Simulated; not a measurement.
**Zn2CdTe3: properties of a relaxed candidate**

The task, for Zn2CdTe3: compute bands, density of states and charges, tighten the relaxation and compute its phonons.

Method: DFT PBE, scalar-relativistic, plane waves, PAW.

1 further run of the same task is left out (set aside as unsound or not needed). Runs told in other sessions of the task aren't counted.

## (1) The structure to begin with

The structure is trigonal, space group P3m1 (No. 156). The conventional cell has a = 4.458 Å, b = 4.458 Å, c = 22.112 Å, α = 90.00°, β = 90.00°, γ = 120.00°. Around Zn (site symmetry 3m) lie 4 Te at 2.68 to 2.71 Å. Zn (site symmetry 3m) has 4 Te at 2.69 to 2.71 Å in its first shell of neighbours. Cd (site symmetry 3m) has 4 Te at 2.81 to 2.85 Å in its first shell of neighbours. Around Te (site symmetry 3m) lie 4 Zn at 2.68 to 2.71 Å. Around Te (site symmetry 3m) lie 3 Zn at 2.71 Å and 1 Cd at 2.85 Å. Only part of the 12 independent sites is listed.

As a file:

```cif
data_structure
_symmetry_space_group_name_H-M 'P3m1'
_symmetry_Int_Tables_number 156
_cell_length_a 4.4579
_cell_length_b 4.4579
_cell_length_c 22.1123
_cell_angle_alpha 90.000
_cell_angle_beta 90.000
_cell_angle_gamma 120.000
_cell_volume 380.56
loop_
_atom_site_label
_atom_site_type_symbol
_atom_site_symmetry_multiplicity
_atom_site_Wyckoff_symbol
_atom_site_fract_x
_atom_site_fract_y
_atom_site_fract_z
_atom_site_occupancy
Zn1 Zn 1 b 0.33333 0.66667 0.00173 1
Zn2 Zn 1 c 0.66667 0.33333 0.16175 1
Zn3 Zn 1 c 0.66667 0.33333 0.50134 1
Zn4 Zn 1 c 0.66667 0.33333 0.84131 1
Cd1 Cd 1 b 0.33333 0.66667 0.33388 1
Cd2 Cd 1 b 0.33333 0.66667 0.67351 1
Te1 Te 1 b 0.33333 0.66667 0.12312 1
Te2 Te 1 b 0.33333 0.66667 0.46286 1
Te3 Te 1 b 0.33333 0.66667 0.80248 1
Te4 Te 1 c 0.66667 0.33333 0.28279 1
Te5 Te 1 c 0.66667 0.33333 0.62245 1
Te6 Te 1 c 0.66667 0.33333 0.96277 1
```

The cell was relaxed beforehand at this level, from a generated guess; it needn't be the stable form of this composition. At a tolerance of 0.02 Å it has space group P3m1 (No. 156); it has 31.71 Å³/atom, an uncorrected energy of -0.44 eV/atom over the elements.

## (2) Electronic structure at the relaxed geometry

input.yaml reads:

```yaml
crystal:
  lattice:
    - [4.4579052784, 2.89e-08, 0.0]
    - [-2.2289526642, 3.8606592043, 0.0]
    - [0.0, 0.0, 22.1122999]
  atoms:
    - { symbol: Zn, position: [0.3333333333, 0.6666666667, 0.001729] }
    - { symbol: Zn, position: [0.6666666667, 0.3333333333, 0.161749] }
    - { symbol: Zn, position: [0.6666666667, 0.3333333333, 0.501343] }
    - { symbol: Zn, position: [0.6666666667, 0.3333333333, 0.841308] }
    - { symbol: Cd, position: [0.3333333333, 0.6666666667, 0.333881] }
    - { symbol: Cd, position: [0.3333333333, 0.6666666667, 0.673512] }
    - { symbol: Te, position: [0.3333333333, 0.6666666667, 0.123122] }
    - { symbol: Te, position: [0.3333333333, 0.6666666667, 0.462864] }
    - { symbol: Te, position: [0.3333333333, 0.6666666667, 0.802478] }
    - { symbol: Te, position: [0.6666666667, 0.3333333333, 0.282786] }
    - { symbol: Te, position: [0.6666666667, 0.3333333333, 0.622452] }
    - { symbol: Te, position: [0.6666666667, 0.3333333333, 0.962775] }
basis:
  ecutwfc: 420
kpoints:
  mp_grid: { grid: [6, 6, 2] }
  band_path:
    path:
      - [[0.0, 0.0, 0.0], [0.5, 0.0, 0.0], [0.33333333, 0.33333333, 0.0], [0.0, 0.0, 0.0], [0.0, 0.0, 0.5], [0.5, 0.0, 0.5], [0.33333333, 0.33333333, 0.5], [0.0, 0.0, 0.5]]
      - [[0.5, 0.0, 0.5], [0.5, 0.0, 0.0]]
      - [[0.33333333, 0.33333333, 0.5], [0.33333333, 0.33333333, 0.0]]
    npoints: 10
hamiltonian:
  xc: pbe
scf:
  occupations: { method: gaussian, width: 0.02 }
  n_extra_bands: 30
output:
  forces: true
  stress: true
  eigenvalues: true
  populations: true
  dos: { projected: true, de: 0.02, nscf_kmesh: { grid: [9, 9, 3] } }
  bader: false
  write_density: true
  write_potential: true
  elf: true
  volumetric_format: npy
```

Launch:

```console
$ dft run input.yaml --threads 4 --pin off --max-ram 8192MiB --backend cpu --events-out ev --progress --plain --runs-dir out
```

Log:

```text
Warning: RAYON_NUM_THREADS=4 ignored (pool sized by the plan → 4); use --threads N
scf.n_extra_bands = 30 over 92 filled bands (N_el = 184.0): the run solves 122 bands
Engine: dft, x86_64-unknown-linux-gnu
Pseudopotentials: kind: paw
Pseudopotential: Zn, paw, valence charge 12, recommended cutoff 420 eV (normal), Zn.paw
Pseudopotential: Cd, paw, valence charge 20, recommended cutoff 420 eV (normal), Cd.paw
Pseudopotential: Te, paw, valence charge 16, recommended cutoff 420 eV (normal), Te.paw
Functional definition: PBE
  parameter kappa = 0.804
  parameter beta = 0.06672455060314922
  exchange = pbe_x(kappa = kappa, mu = beta*pi^2/3)
  correlation = pbe_c(beta = beta)
Crystal: 12 atoms, lattice volume = 380.563 Å³
Basis set: ecut = 420 eV, 7495 PW (Γ), exchange–correlation on 60×60×300 points (8 copies of the dense FFT grid, shifted against one another)
Bands: 122, of which v1, the nominal top of the filled ones, is band 92 counted from 1 (91 counted from 0)
Symmetry: 6 space group operations
Space group: P3m1 (ITA 156), of the structure as read, at distance tolerance 7.2e-5 Å
k-points: 14 of 72 (time reversal used)
Non-local potential: Zn, projectors of the file, l = 0: 2, l = 1: 2, l = 2: 3, l = 3: 1
Non-local potential: Cd, projectors of the file, l = 0: 3, l = 1: 2, l = 2: 2, l = 3: 1
Non-local potential: Te, projectors of the file, l = 0: 2, l = 1: 2, l = 2: 2, l = 3: 2
PAW form: soft (Blöchl's): semilocal exchange-correlation on the pseudo side does not see the compensation charge
PAW one-centre angular grid: Zn, 590 points (default); XC on 64 Gauss nodes
PAW one-centre angular grid: Cd, 590 points (default); XC on 64 Gauss nodes
PAW one-centre angular grid: Te, 590 points (default); XC on 64 Gauss nodes
Initial density: superposition of atomic densities (neutral atoms: chi_scale 0, normalization atom), corrected by the library's trained network
Initial wavefunctions: pseudopotential atomic-orbital guess
Functional: x = pbe(κ = 0.804, μ = 0.2195149727645171), c = pbe(β = 0.06672455060314922)
SCF iter   1: F=—  HF=-71670.097936 eV  |F-HF|=—  |Δ(HF+E_count)|=         —  Δρ=1.17e-3  dr2=1.41e-2  ethr=1.77e-3  ⟨swp⟩=7.0  Hψ=7236  notcnv=0  defer=142
preconditioner: auto → Resta (q_TF=auto, 2.417 Å⁻¹)  ε∞=3.9  [insulator: Δε(μ)=0.704 eV  Ē_g=11.591 eV  σ=0.020 eV  W_gap=1.00  n_scr=94 (ndim 8)  ℏωp=19.8 eV  f_vac=0.147  D(μ)=0.00/eV (n_scr^D=0)  ε∞_Penn≈3.9]
SCF iter   2: F=—  HF=-71670.095851 eV  |F-HF|=—  |Δ(HF+E_count)|=   2.08e-3  Δρ=7.09e-4  dr2=3.71e-3  ethr=7.65e-6  ⟨swp⟩=2.1  Hψ=2821  notcnv=0  defer=330
SCF iter   3: F=—  HF=-71670.095817 eV  |F-HF|=—  |Δ(HF+E_count)|=   3.41e-5  Δρ=3.94e-4  dr2=5.82e-4  ethr=2.02e-6  ⟨swp⟩=2.0  Hψ=2186  notcnv=0  defer=330
SCF iter   4: F=—  HF=-71670.095732 eV  |F-HF|=—  |Δ(HF+E_count)|=   8.42e-5  Δρ=1.45e-4  dr2=1.20e-4  ethr=3.16e-7  ⟨swp⟩=2.0  Hψ=1926  notcnv=0  defer=330
SCF iter   5: F=—  HF=-71670.095706 eV  |F-HF|=—  |Δ(HF+E_count)|=   2.58e-5  Δρ=8.27e-5  dr2=3.59e-5  ethr=6.54e-8  ⟨swp⟩=2.0  Hψ=1892  notcnv=0  defer=330
SCF iter   6: F=—  HF=-71670.095971 eV  |F-HF|=—  |Δ(HF+E_count)|=   2.65e-4  Δρ=2.71e-5  dr2=7.06e-6  ethr=1.95e-8  ⟨swp⟩=2.0  Hψ=2130  notcnv=0  defer=330
SCF iter   7: F=—  HF=-71670.095979 eV  |F-HF|=—  |Δ(HF+E_count)|=   7.51e-6  Δρ=9.66e-6  dr2=5.98e-7  ethr=3.84e-9  ⟨swp⟩=2.0  Hψ=2134  notcnv=0  defer=330
SCF iter   8: F=-71670.095980 eV  HF=-71670.095980 eV  |F-HF|=1.18e-7  |Δ(HF+E_count)|=   9.83e-7  Δρ=4.47e-6  dr2=9.94e-8  ethr=5.43e-11  ⟨swp⟩=15.9  Hψ=15341  notcnv=0
SCF 1 converged in 8 iterations: F = -71670.095980 eV  dr2 = 9.94e-8
NSCF: frozen V_eff on 93 k-points
NSCF: frozen V_eff on 31 k-points
SCF converged after 8 iterations
Free energy (F): -71670.095980 eV
Harris-Foulkes:  -71670.095980 eV  (|F-HF|=1.18e-7)
Internal energy: -71670.095980 eV  (E = F + TS)
E sigma→0 (E₀):  -71670.095980 eV
Fermi energy:    7.031253 eV
--- Per-component energies (eV) ---
  E_band       = -2753.578172
  E_kinetic    = 2612.568520
  E_local      = -24983.070391  (includes V_loc(G=0)·N_el)
  E_nonlocal   = 662.563163
  E_hartree    = 12589.728997
  E_xc         = -1643.840681
  E_vxc        = -1270.372901  (∫ρ·V_xc dr)
  E_paw        = -43456.018907  (= ΣΔE_a)
  E_vpaw       = -4954.744680  (= ΣTr[D̂ρ^β])
  E_aug_tail   = -0.002548  (compensation charges beyond the density's cutoff)
  E_ewald      = -17452.024133
  E_smearing   = -0.000000  (= −TS)
  E_closure    = 0.000000  (closes the sum)
  Σ components = -71670.095980   (vs F -71670.095980, Δ=0.00e0)
--- Forces (eV/Å), atoms counted from 1 ---
  atom   1  Zn     0.00000000     0.00000000     0.00019260
  atom   2  Zn     0.00000000    -0.00000000     0.00030731
  atom   3  Zn     0.00000000    -0.00000000    -0.00057818
  atom   4  Zn    -0.00000000    -0.00000000    -0.00206730
  atom   5  Cd     0.00000000     0.00000000     0.00635948
  atom   6  Cd     0.00000000     0.00000000     0.00657507
  atom   7  Te     0.00000000     0.00000000     0.00308138
  atom   8  Te     0.00000000     0.00000000    -0.00637089
  atom   9  Te     0.00000000     0.00000000    -0.00605358
  atom  10  Te     0.00000000    -0.00000000     0.00326258
  atom  11  Te    -0.00000000    -0.00000000    -0.00028545
  atom  12  Te     0.00000000    -0.00000000    -0.00442502
  max |Σ_I F_I| component: 2.00e-6 eV/Å
--- Stress (GPa, compression-positive) ---
       -0.013607      -0.000000      -0.000000
       -0.000000      -0.013607      -0.000000
       -0.000000      -0.000000      -0.016203
  P = ⅓ Tr σ = -0.0145 GPa (-0.145 kbar)
--- Band table (eV; the first three rows and the last of 14) ---
  k-point 0: bands = ["-95.4691", "-95.4627", "-56.5321", "-56.5321", "-56.5305", "-56.5258", "-56.5258", "-56.5240", "-29.5825", "-29.5810", "-29.5809", "-29.5809", "-29.5788", "-29.5788", "-29.5751", "-29.5751", "-29.5731", "-29.5731", "-29.5659", "-29.5659", "-29.5643", "-29.5639", "-29.5639", "-29.5630", "-29.5584", "-29.5584", "-29.5568", "-29.5568", "-29.3475", "-29.3420", "-29.3370", "-29.3370", "-29.3314", "-29.3314", "-29.3151", "-29.3151", "-29.3094", "-29.3094", "-4.7877", "-4.6262", "-4.5769", "-4.2826", "-4.1932", "-4.0725", "-1.5771", "-1.5771", "-1.5706", "-1.5706", "-1.4614", "-1.4141", "-1.3718", "-1.3718", "-1.3655", "-1.3655", "-0.1599", "-0.1599", "-0.1558", "-0.1512", "-0.1512", "-0.1491", "-0.1491", "-0.1344", "-0.1344", "-0.0868", "-0.0622", "0.0092", "0.0092", "0.0103", "0.0103", "0.0179", "0.0179", "0.0291", "0.0291", "0.0819", "1.8894", "2.7337", "2.8069", "4.6181", "4.6866", "5.6733", "5.6733", "5.8880", "5.8880", "5.9329", "5.9329", "6.2875", "6.2875", "6.4390", "6.5315", "6.5315", "6.6754", "6.6754", "7.3867", "7.9437", "8.2491", "8.2816", "8.7836", "9.0548", "10.9018", "10.9018", "10.9982", "11.1487", "11.2005", "11.2005", "11.2433", "11.2433", "11.4613", "11.7844", "11.7844", "12.0696", "12.0696", "12.3951", "12.3951", "13.0392", "13.3296", "13.7872", "14.2259", "14.3437", "14.4433", "14.4433", "14.7378", "15.1651"]
  k-point 1: bands = ["-95.4691", "-95.4627", "-56.5321", "-56.5321", "-56.5305", "-56.5258", "-56.5258", "-56.5240", "-29.5825", "-29.5810", "-29.5809", "-29.5809", "-29.5788", "-29.5788", "-29.5751", "-29.5751", "-29.5731", "-29.5731", "-29.5659", "-29.5659", "-29.5643", "-29.5639", "-29.5639", "-29.5630", "-29.5584", "-29.5584", "-29.5568", "-29.5568", "-29.3475", "-29.3420", "-29.3370", "-29.3370", "-29.3314", "-29.3314", "-29.3151", "-29.3151", "-29.3094", "-29.3094", "-4.7823", "-4.6631", "-4.5263", "-4.3329", "-4.1388", "-4.0958", "-1.5771", "-1.5771", "-1.5705", "-1.5705", "-1.4609", "-1.4147", "-1.3718", "-1.3718", "-1.3654", "-1.3654", "-0.1599", "-0.1599", "-0.1541", "-0.1512", "-0.1512", "-0.1491", "-0.1491", "-0.1344", "-0.1344", "-0.1061", "-0.0305", "0.0092", "0.0092", "0.0103", "0.0103", "0.0179", "0.0179", "0.0291", "0.0291", "0.0646", "2.0927", "2.1803", "3.5716", "3.7133", "5.6711", "5.6794", "5.6794", "5.7413", "5.8393", "5.8393", "5.9962", "5.9962", "6.2479", "6.2479", "6.5712", "6.5712", "6.6547", "6.6547", "7.8846", "7.9085", "8.0606", "8.3317", "8.6067", "9.0728", "10.9088", "10.9088", "11.0005", "11.1262", "11.1262", "11.1333", "11.3503", "11.3503", "11.6862", "11.6862", "11.7373", "12.1971", "12.1971", "12.3242", "12.3242", "12.4150", "13.8444", "13.9160", "14.1218", "14.4238", "14.5734", "14.5734", "14.6517", "14.7286"]
  k-point 2: bands = ["-95.4691", "-95.4627", "-56.5321", "-56.5321", "-56.5305", "-56.5258", "-56.5258", "-56.5240", "-29.5823", "-29.5810", "-29.5809", "-29.5808", "-29.5788", "-29.5786", "-29.5751", "-29.5750", "-29.5731", "-29.5730", "-29.5659", "-29.5657", "-29.5643", "-29.5639", "-29.5637", "-29.5629", "-29.5584", "-29.5583", "-29.5568", "-29.5567", "-29.3474", "-29.3419", "-29.3370", "-29.3370", "-29.3315", "-29.3314", "-29.3151", "-29.3149", "-29.3094", "-29.3092", "-4.6530", "-4.5070", "-4.4602", "-4.1953", "-4.1218", "-4.0118", "-1.5573", "-1.5507", "-1.5297", "-1.5229", "-1.4355", "-1.4042", "-1.3690", "-1.3633", "-1.3626", "-1.3482", "-0.1522", "-0.1455", "-0.1399", "-0.1375", "-0.1345", "-0.1325", "-0.1317", "-0.1195", "-0.1162", "-0.0731", "-0.0477", "0.0015", "0.0079", "0.0095", "0.0101", "0.0168", "0.0182", "0.0271", "0.0306", "0.1113", "2.0211", "2.7251", "2.8062", "4.1006", "4.2115", "4.5399", "4.8140", "5.0266", "5.1708", "5.3401", "5.5726", "5.6263", "5.7153", "5.8437", "6.0370", "6.2515", "6.2750", "6.4588", "8.5430", "8.8648", "9.0167", "9.1510", "9.3919", "9.6128", "10.6652", "10.7073", "10.8469", "11.2811", "11.3220", "11.3436", "11.5064", "11.6873", "11.7397", "11.7813", "11.9541", "12.3498", "12.4606", "12.6767", "12.9405", "13.0692", "13.1413", "13.2890", "14.0130", "14.2446", "14.2597", "14.4124", "14.8678", "15.0104"]
  k-point 13: bands = ["-95.4691", "-95.4627", "-56.5321", "-56.5321", "-56.5305", "-56.5258", "-56.5258", "-56.5240", "-29.5819", "-29.5808", "-29.5806", "-29.5805", "-29.5787", "-29.5785", "-29.5750", "-29.5750", "-29.5729", "-29.5729", "-29.5656", "-29.5654", "-29.5640", "-29.5635", "-29.5634", "-29.5625", "-29.5584", "-29.5584", "-29.5568", "-29.5568", "-29.3470", "-29.3416", "-29.3372", "-29.3370", "-29.3317", "-29.3315", "-29.3147", "-29.3146", "-29.3090", "-29.3089", "-3.9731", "-3.9673", "-3.9447", "-3.9399", "-3.9249", "-3.9242", "-1.5274", "-1.5210", "-1.3933", "-1.3866", "-1.3830", "-1.3771", "-1.3707", "-1.3700", "-1.0190", "-1.0080", "-0.1222", "-0.0974", "-0.0914", "-0.0911", "-0.0867", "-0.0539", "-0.0222", "-0.0195", "-0.0038", "-0.0034", "0.0005", "0.0015", "0.0031", "0.0064", "0.0102", "0.0195", "0.1669", "0.1719", "0.2040", "0.2100", "1.9229", "2.0285", "2.1123", "2.1552", "2.5463", "2.6740", "3.3823", "3.5413", "3.8505", "4.1240", "4.6093", "4.6803", "4.6821", "4.6980", "4.7314", "4.7862", "5.3344", "5.4085", "9.2797", "9.3824", "9.9893", "10.0464", "10.3202", "10.4147", "10.4619", "10.4670", "11.4895", "11.7475", "12.1506", "12.2799", "12.3515", "12.4494", "12.8865", "12.9195", "13.1286", "13.2401", "13.7090", "13.7276", "13.8247", "13.8930", "14.0578", "14.1086", "14.3478", "14.5040", "14.5839", "14.8454", "15.0613", "15.1409"]
--- Löwdin populations: 12 sites ---
  site symbol       q [e]
     0     Zn     10.8831
     1     Zn     10.8785
     2     Zn     10.8777
     3     Zn     10.8823
     4     Cd     18.8632
     5     Cd     18.8626
     6     Te     16.8860
     7     Te     16.8865
     8     Te     16.8958
     9     Te     16.9333
    10     Te     16.9325
    11     Te     16.8951
  spilling = 0.007192 (of n_electrons = 184.000000)
```

Run time: 2.7 min. Hardware: 4 threads of AMD EPYC 7R43 (Zen 3), shared host; peak memory 2.9 GiB.

Per atom:

```csv
atom,Löwdin electrons
Zn1,10.88
Zn2,10.88
Zn3,10.88
Zn4,10.88
Cd5,18.86
Cd6,18.86
Te7,16.89
Te8,16.89
Te9,16.90
Te10,16.93
Te11,16.93
Te12,16.90
```

The Löwdin counts miss 1.32 of the 184 electrons, which the atomic orbitals do not span, so they are no charges.

bands.tsv at the labelled points (eV, zero at the valence-band top; the bands nearest the gap):

```tsv
point	band 89	band 90	band 91	band 92	band 93	band 94	band 95	band 96
Γ	-0.14	-0.14	0.00	0.00	0.71	1.27	1.57	1.61
M	-1.32	-1.27	-1.05	-0.81	1.83	1.86	2.02	2.28
K	-1.60	-1.53	-1.50	-1.50	2.91	3.03	3.05	3.05
Γ	-0.14	-0.14	0.00	0.00	0.71	1.27	1.57	1.61
A	-0.10	-0.10	-0.02	-0.02	1.21	1.23	1.38	1.66
L	-1.47	-1.36	-0.95	-0.85	1.93	1.98	2.11	2.16
H	-1.94	-1.89	-1.34	-1.27	2.60	2.71	3.31	3.37
A	-0.10	-0.10	-0.02	-0.02	1.21	1.23	1.38	1.66
L	-1.47	-1.36	-0.95	-0.85	1.93	1.98	2.11	2.16
M	-1.32	-1.27	-1.05	-0.81	1.83	1.86	2.02	2.28
H	-1.94	-1.89	-1.34	-1.27	2.60	2.71	3.31	3.37
K	-1.60	-1.53	-1.50	-1.50	2.91	3.03	3.05	3.05
```

Highest filled and lowest empty level along the path:

```
distance (1/Å)  highest filled (eV)  lowest empty (eV)
          0.00                 0.00               0.71
          0.33                -0.30               2.02
          0.65                -0.74               1.80
          0.91                -0.94               1.96
          1.10                -1.31               2.54
          1.28                -1.50               2.91
          1.66                -1.05               2.47
          2.04                -0.13               1.53
          2.25                 0.00               0.75
          2.31                -0.01               0.99
          2.37                -0.02               1.21
          2.69                -0.33               2.01
          3.02                -0.78               1.96
          3.27                -0.99               2.06
          3.46                -1.30               2.51
          3.65                -1.27               2.60
          4.02                -1.01               2.66
          4.40                -0.15               1.79
          4.60                -0.85               1.92
          4.66                -0.83               1.85
          4.72                -0.81               1.83
          4.76                -1.28               2.62
          4.82                -1.36               2.74
          4.87                -1.50               2.91
```

States per cell in windows of 1 eV, from dos.tsv and pdos.tsv (zero at the valence-band top):

```csv
from,to,total,Zn 4s,Zn 3d,Te 5p
-8,-7,3.76,0.03,0.09,0.07
-7,-6,40.00,0.11,38.80,0.70
-6,-5,0.00,0.00,0.00,0.00
-5,-4,7.05,1.97,0.15,4.03
-4,-3,3.85,0.40,0.10,2.34
-3,-2,7.69,0.22,0.14,6.69
-2,-1,12.87,0.11,0.25,11.63
-1,0,4.54,0.01,0.08,4.16
0,1,0.01,0.00,0.00,0.00
1,2,0.68,0.26,0.00,0.19
2,3,8.72,2.35,0.01,2.60
3,4,4.93,0.67,0.01,1.04
4,5,9.92,0.35,0.01,0.67
5,6,8.94,0.18,0.01,0.42
```

A further 104 or so states lie below the table's range.

Density in a lattice plane of the grid's cell (edges 4.46 and 22.11 Å, at 0.667 of the third edge), which holds Zn and Cd and Te.

Ten even steps from '0' (0.01 e/Å³) to '9' (37.86 e/Å³):
```
000000
000000
000000
004000
000000
001000
002000
000000
000000
000000
003000
000000
003000
000000
000000
000000
001000
001000
000000
009000
```
Columns run along the first of these edges and rows up along the second, over one cell in 6 and 20 even steps from the bottom left corner. Atoms in the plane (fractional): Zn at (0.33, 0.00), Cd at (0.33, 0.33), Cd at (0.33, 0.67), Te at (0.33, 0.12), Te at (0.33, 0.46), Te at (0.33, 0.80).

ELF in the same plane.

Values, 12 rows by 6 columns:
```
0.28 0.06 0.03 0.06 0.29 0.47
0.48 0.55 0.33 0.56 0.48 0.18
0.26 0.66 0.66 0.65 0.26 0.02
0.27 0.39 0.86 0.39 0.28 0.53
0.38 0.07 0.03 0.08 0.38 0.56
0.42 0.60 0.45 0.60 0.43 0.17
0.33 0.66 0.59 0.66 0.33 0.03
0.23 0.41 0.90 0.41 0.24 0.45
0.45 0.10 0.06 0.11 0.45 0.60
0.36 0.63 0.51 0.63 0.37 0.17
0.36 0.61 0.51 0.61 0.36 0.04
0.42 0.15 0.00 0.14 0.42 0.58
```
Columns run along the first of these edges and rows up along the second, over one cell in 6 and 12 even steps from the bottom left corner. Atoms in the plane (fractional): Zn at (0.33, 0.00), Cd at (0.33, 0.33), Cd at (0.33, 0.67), Te at (0.33, 0.12), Te at (0.33, 0.46), Te at (0.33, 0.80).

Both are smooth fields of the valence electrons: close to the nuclei they are not physical.

Outside the cores ELF peaks at 0.72 on the Te–Zn line, 1.3 Å from Te; 0.69 beside Te, off the lines to its neighbours, 1.3 Å from Te; 0.69 on the Te–Cd line, 1.3 Å from Te.

(Part 1 of 3 ends here.)
